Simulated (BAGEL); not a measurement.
# doublet CH5BrSi+: levels of theory compared

Wanted: a comparison of 5 runs (UHF/3-21G, ROHF/6-31G*, UHF/6-31G*, ROHF/def2-SVP, UHF/def2-SVP) of doublet CH5BrSi+. 

Program for the calculation: BAGEL 1.2.2.

4 further runs of the same task are left out: 3 that didn't finish, 1 set aside as unsound or not needed. Runs told in other sessions of the task aren't counted.

## Step 1: The system as given

CH5BrSi+: 8 atoms, total charge +1, spin state doublet. As SMILES of the parent species, `[H][Si]([H])(C)Br`. Geometry: relaxed at GFN2-xTB. That shape belongs to the parent species and isn't relaxed for this state.

Bond lengths: Si1–C4 1.888 Å, Si1–Br8 2.225 Å, Si1–H2 1.456 Å, Si1–H3 1.456 Å, C4–H5 1.086 Å, C4–H6 1.088 Å, C4–H7 1.088 Å. Some angles: C4–Si1–Br8 107.4°, Si1–C4–H5 111.0°, Si1–C4–H6 111.4°, Si1–C4–H7 111.2°, H2–Si1–C4 112.9°, H2–Si1–Br8 104.8°, H3–Si1–C4 112.9°, H3–Si1–Br8 105.0°, H5–C4–H6 107.8°, H5–C4–H7 107.7°.

## Step 2: A single-point energy at UHF/3-21G (density fitting with qzvpp-jkfit) (run 1)

hf.json

```json
{ "bagel": [

{
  "title": "molecule",
  "basis": "3-21g",
  "df_basis": "qzvpp-jkfit",
  "angstrom": true,
  "geometry": [
    { "atom": "Si", "xyz": [       0.502550,      -0.619000,       0.360310 ] },
    { "atom": "H", "xyz": [       0.454730,      -0.720240,       1.812290 ] },
    { "atom": "H", "xyz": [       1.852830,      -0.738230,      -0.171110 ] },
    { "atom": "C", "xyz": [      -0.417350,       0.890380,      -0.302810 ] },
    { "atom": "H", "xyz": [       0.023680,       1.809870,       0.070730 ] },
    { "atom": "H", "xyz": [      -1.463940,       0.879390,      -0.006670 ] },
    { "atom": "H", "xyz": [      -0.385230,       0.925300,      -1.390100 ] },
    { "atom": "Br", "xyz": [      -0.567270,      -2.427470,      -0.372630 ] }
  ]
},

{ "title": "uhf", "charge": 1, "nopen": 1 },

{ "title": "print", "file": "orbitals.molden", "orbitals": true }

]}
```

On the command line:

```
$ BAGEL_NUM_THREADS=1 BAGEL hf.json > hf.out
```

Log:

```text
* using 1 threads per process

  ===============================================================
  ===============================================================

  *** Geometry ***

  { "atom" : "Si", "xyz" : [      0.949682,     -1.169740,      0.680887 ] },
  { "atom" : "H", "xyz" : [      0.859315,     -1.361056,      3.424732 ] },
  { "atom" : "H", "xyz" : [      3.501341,     -1.395053,     -0.323351 ] },
  { "atom" : "C", "xyz" : [     -0.788677,      1.682574,     -0.572228 ] },
  { "atom" : "H", "xyz" : [      0.044749,      3.420159,      0.133660 ] },
  { "atom" : "H", "xyz" : [     -2.766446,      1.661806,     -0.012604 ] },
  { "atom" : "H", "xyz" : [     -0.727979,      1.748564,     -2.626908 ] },
  { "atom" : "Br", "xyz" : [     -1.071985,     -4.587253,     -0.704169 ] },

  Number of auxiliary basis functions:      559

  Since a DF basis is specified, we compute 2- and 3-index integrals:
    o Being stored without compression. Storage requirement is 0.013 GB

  Number of basis functions:       54
  Number of electrons      :       60

    * METHOD: MOLECULE                             0.25

  *** Open-shell HF ***

  === Nuclear Repulsion ===
   233.2049992172

      * DIIS with orbital gradients will be used.

  === UHF iteration (3-21g) ===
      0      -2887.54907449          0.02788023           0.12
      1      -2887.64530267          0.01114034           0.12
      2      -2887.66737748          0.00519712           0.12
      3      -2887.67440295          0.00297733           0.11
      4      -2887.68041485          0.00091137           0.12
      5      -2887.68114186          0.00019073           0.12
      6      -2887.68125981          0.00005724           0.12
      7      -2887.68129982          0.00003103           0.12
      8      -2887.68131797          0.00001356           0.12
      9      -2887.68132335          0.00000732           0.12
[... 28 lines of this table left out ...]
     38      -2887.68132193          0.00000003           0.11
     39      -2887.68132193          0.00000002           0.11
     40      -2887.68132193          0.00000001           0.12
     41      -2887.68132193          0.00000001           0.12
    * SCF iteration converged.

    * S^2 (UHF) is 0.7528

    * Permanent dipole moment:
           (   -0.342661,    -0.392375,    -0.228244) a.u.

    * METHOD: UHF                                  5.13

    * METHOD: PRINT                                0.01

  ===============================================================
```

Run time: 5.7 s. Hardware: 1 thread of Arm Neoverse V1, shared host.

## Step 3: A single-point energy at ROHF/6-31G(d) (density fitting with qzvpp-jkfit, spherical functions) (run 2)

job.json

```json
{ "bagel" : [

{
  "title" : "molecule",
  "basis" : "6-31gs.json",
  "df_basis" : "qzvpp-jkfit",
  "angstrom" : true,
  "geometry" : [
    { "atom" : "Si", "xyz" : [    0.502550,   -0.619000,    0.360310 ] },
    { "atom" : "H", "xyz" : [    0.454730,   -0.720240,    1.812290 ] },
    { "atom" : "H", "xyz" : [    1.852830,   -0.738230,   -0.171110 ] },
    { "atom" : "C", "xyz" : [   -0.417350,    0.890380,   -0.302810 ] },
    { "atom" : "H", "xyz" : [    0.023680,    1.809870,    0.070730 ] },
    { "atom" : "H", "xyz" : [   -1.463940,    0.879390,   -0.006670 ] },
    { "atom" : "H", "xyz" : [   -0.385230,    0.925300,   -1.390100 ] },
    { "atom" : "Br", "xyz" : [   -0.567270,   -2.427470,   -0.372630 ] }
  ]
},
{
  "title" : "rohf",
  "charge" : 1,
  "nopen" : 1
},
{
  "title" : "print",
  "file" : "orbitals.molden",
  "orbitals" : true
}

]}
```

The basis set 6-31G* is read from a file made from the Basis Set Exchange's data (not shown).

On the command line:

```
$ BAGEL_NUM_THREADS=1 BAGEL job.json > job.out
```

Log:

```text
* using 1 threads per process

  ===============================================================
  ===============================================================

  *** Geometry ***

  { "atom" : "Si", "xyz" : [      0.949682,     -1.169740,      0.680887 ] },
  { "atom" : "H", "xyz" : [      0.859315,     -1.361056,      3.424732 ] },
  { "atom" : "H", "xyz" : [      3.501341,     -1.395053,     -0.323351 ] },
  { "atom" : "C", "xyz" : [     -0.788677,      1.682574,     -0.572228 ] },
  { "atom" : "H", "xyz" : [      0.044749,      3.420159,      0.133660 ] },
  { "atom" : "H", "xyz" : [     -2.766446,      1.661806,     -0.012604 ] },
  { "atom" : "H", "xyz" : [     -0.727979,      1.748564,     -2.626908 ] },
  { "atom" : "Br", "xyz" : [     -1.071985,     -4.587253,     -0.704169 ] },

  Number of auxiliary basis functions:      559

  Since a DF basis is specified, we compute 2- and 3-index integrals:
    o Being stored without compression. Storage requirement is 0.024 GB

  Number of basis functions:       74
  Number of electrons      :       60

    * METHOD: MOLECULE                             0.36

  *** Open-shell HF ***

  === Nuclear Repulsion ===
   233.2049992172

      * DIIS with orbital gradients will be used.

  === ROHF iteration (6-31gs.json) ===
      0      -2901.32149314          0.02571378           0.20
      1      -2901.43167942          0.01203026           0.20
      2      -2901.46174774          0.00606454           0.19
      3      -2901.47358416          0.00290991           0.20
      4      -2901.48255722          0.00164947           0.18
      5      -2901.48547796          0.00052916           0.20
      6      -2901.48577062          0.00018107           0.20
      7      -2901.48578100          0.00008448           0.20
      8      -2901.48580337          0.00001268           0.20
      9      -2901.48579899          0.00000384           0.20
[... 37 lines of this table left out ...]
     47      -2901.48579829          0.00000003           0.17
     48      -2901.48579829          0.00000002           0.17
     49      -2901.48579829          0.00000002           0.17
     50      -2901.48579829          0.00000001           0.17
    * SCF iteration converged.

    * S^2 (ROHF) is 0.7500

    * Permanent dipole moment:
           (   -0.187757,    -0.150717,    -0.125589) a.u.

    * METHOD: ROHF                                 9.50

    * METHOD: PRINT                                0.01

  ===============================================================
```

It took 10 s on 1 thread of Arm Neoverse V1, shared host.

Runs 3 to 4 aren't shown in full; the table further down has their settings and results.

## Step 4: The energy at UHF/def2-SVP (density fitting with qzvpp-jkfit) (run 5)

input.json

```json
{ "bagel" : [

{
  "title" : "molecule",
  "basis" : "svp",
  "df_basis" : "qzvpp-jkfit",
  "angstrom" : "true",
  "geometry" : [
    { "atom" : "Si", "xyz" : [       0.502550,      -0.619000,       0.360310 ] },
    { "atom" : "H", "xyz" : [       0.454730,      -0.720240,       1.812290 ] },
    { "atom" : "H", "xyz" : [       1.852830,      -0.738230,      -0.171110 ] },
    { "atom" : "C", "xyz" : [      -0.417350,       0.890380,      -0.302810 ] },
    { "atom" : "H", "xyz" : [       0.023680,       1.809870,       0.070730 ] },
    { "atom" : "H", "xyz" : [      -1.463940,       0.879390,      -0.006670 ] },
    { "atom" : "H", "xyz" : [      -0.385230,       0.925300,      -1.390100 ] },
    { "atom" : "Br", "xyz" : [      -0.567270,      -2.427470,      -0.372630 ] }
  ]
},

{ "title" : "uhf", "charge" : 1, "nopen" : 1 },

{ "title" : "print", "file" : "orbitals.molden", "orbitals" : "true" }

]}
```

On the command line:

```
$ BAGEL_NUM_THREADS=1 BAGEL input.json > input.out
```

Log:

```text
* using 1 threads per process

  ===============================================================
  ===============================================================

  *** Geometry ***

  { "atom" : "Si", "xyz" : [      0.949682,     -1.169740,      0.680887 ] },
  { "atom" : "H", "xyz" : [      0.859315,     -1.361056,      3.424732 ] },
  { "atom" : "H", "xyz" : [      3.501341,     -1.395053,     -0.323351 ] },
  { "atom" : "C", "xyz" : [     -0.788677,      1.682574,     -0.572228 ] },
  { "atom" : "H", "xyz" : [      0.044749,      3.420159,      0.133660 ] },
  { "atom" : "H", "xyz" : [     -2.766446,      1.661806,     -0.012604 ] },
  { "atom" : "H", "xyz" : [     -0.727979,      1.748564,     -2.626908 ] },
  { "atom" : "Br", "xyz" : [     -1.071985,     -4.587253,     -0.704169 ] },

  Number of auxiliary basis functions:      559

  Since a DF basis is specified, we compute 2- and 3-index integrals:
    o Being stored without compression. Storage requirement is 0.035 GB

  Number of basis functions:       89
  Number of electrons      :       60

    * METHOD: MOLECULE                             0.33

  *** Open-shell HF ***

  === Nuclear Repulsion ===
   233.2049992172

      * DIIS with orbital gradients will be used.

  === UHF iteration (svp) ===
      0      -2901.22794409          0.02534737           0.25
      1      -2901.34703465          0.01133094           0.24
      2      -2901.37236267          0.00500769           0.24
      3      -2901.37973175          0.00189745           0.24
      4      -2901.38487692          0.00084714           0.24
      5      -2901.38612275          0.00036166           0.25
      6      -2901.38642564          0.00006854           0.24
      7      -2901.38647337          0.00002321           0.24
      8      -2901.38648981          0.00001177           0.24
      9      -2901.38649495          0.00000578           0.25
[... 24 lines of this table left out ...]
     34      -2901.38649618          0.00000003           0.25
     35      -2901.38649618          0.00000001           0.25
     36      -2901.38649618          0.00000001           0.25
     37      -2901.38649618          0.00000001           0.25
    * SCF iteration converged.

    * S^2 (UHF) is 0.7580

    * Permanent dipole moment:
           (   -0.206032,    -0.174119,    -0.135728) a.u.

    * METHOD: UHF                                  9.49

    * METHOD: PRINT                                0.02

  ===============================================================
```

It took 10 s on 1 thread of Arm Neoverse V1, shared host.

## Step 5: The series

```csv
run,level,energy (Eh),⟨S²⟩,wall time
1,UHF/3-21G (density fitting with qzvpp-jkfit),-2887.681322,0.753,5.7 s
2,"ROHF/6-31G* (density fitting with qzvpp-jkfit, spherical functions)",-2901.485798,0.750,10 s
3,"UHF/6-31G* (density fitting with qzvpp-jkfit, spherical functions)",-2901.489797,0.758,8.4 s
4,ROHF/def2-SVP (density fitting with qzvpp-jkfit),-2901.382505,0.750,12 s
5,UHF/def2-SVP (density fitting with qzvpp-jkfit),-2901.386496,0.758,10 s
```

## Step 6: Results

```
           quantity           value
run 5: total energy  -2901.38650 Eh
        run 5: ⟨S²⟩           0.758
```

All runs together took 46 s, the longest 12 s.
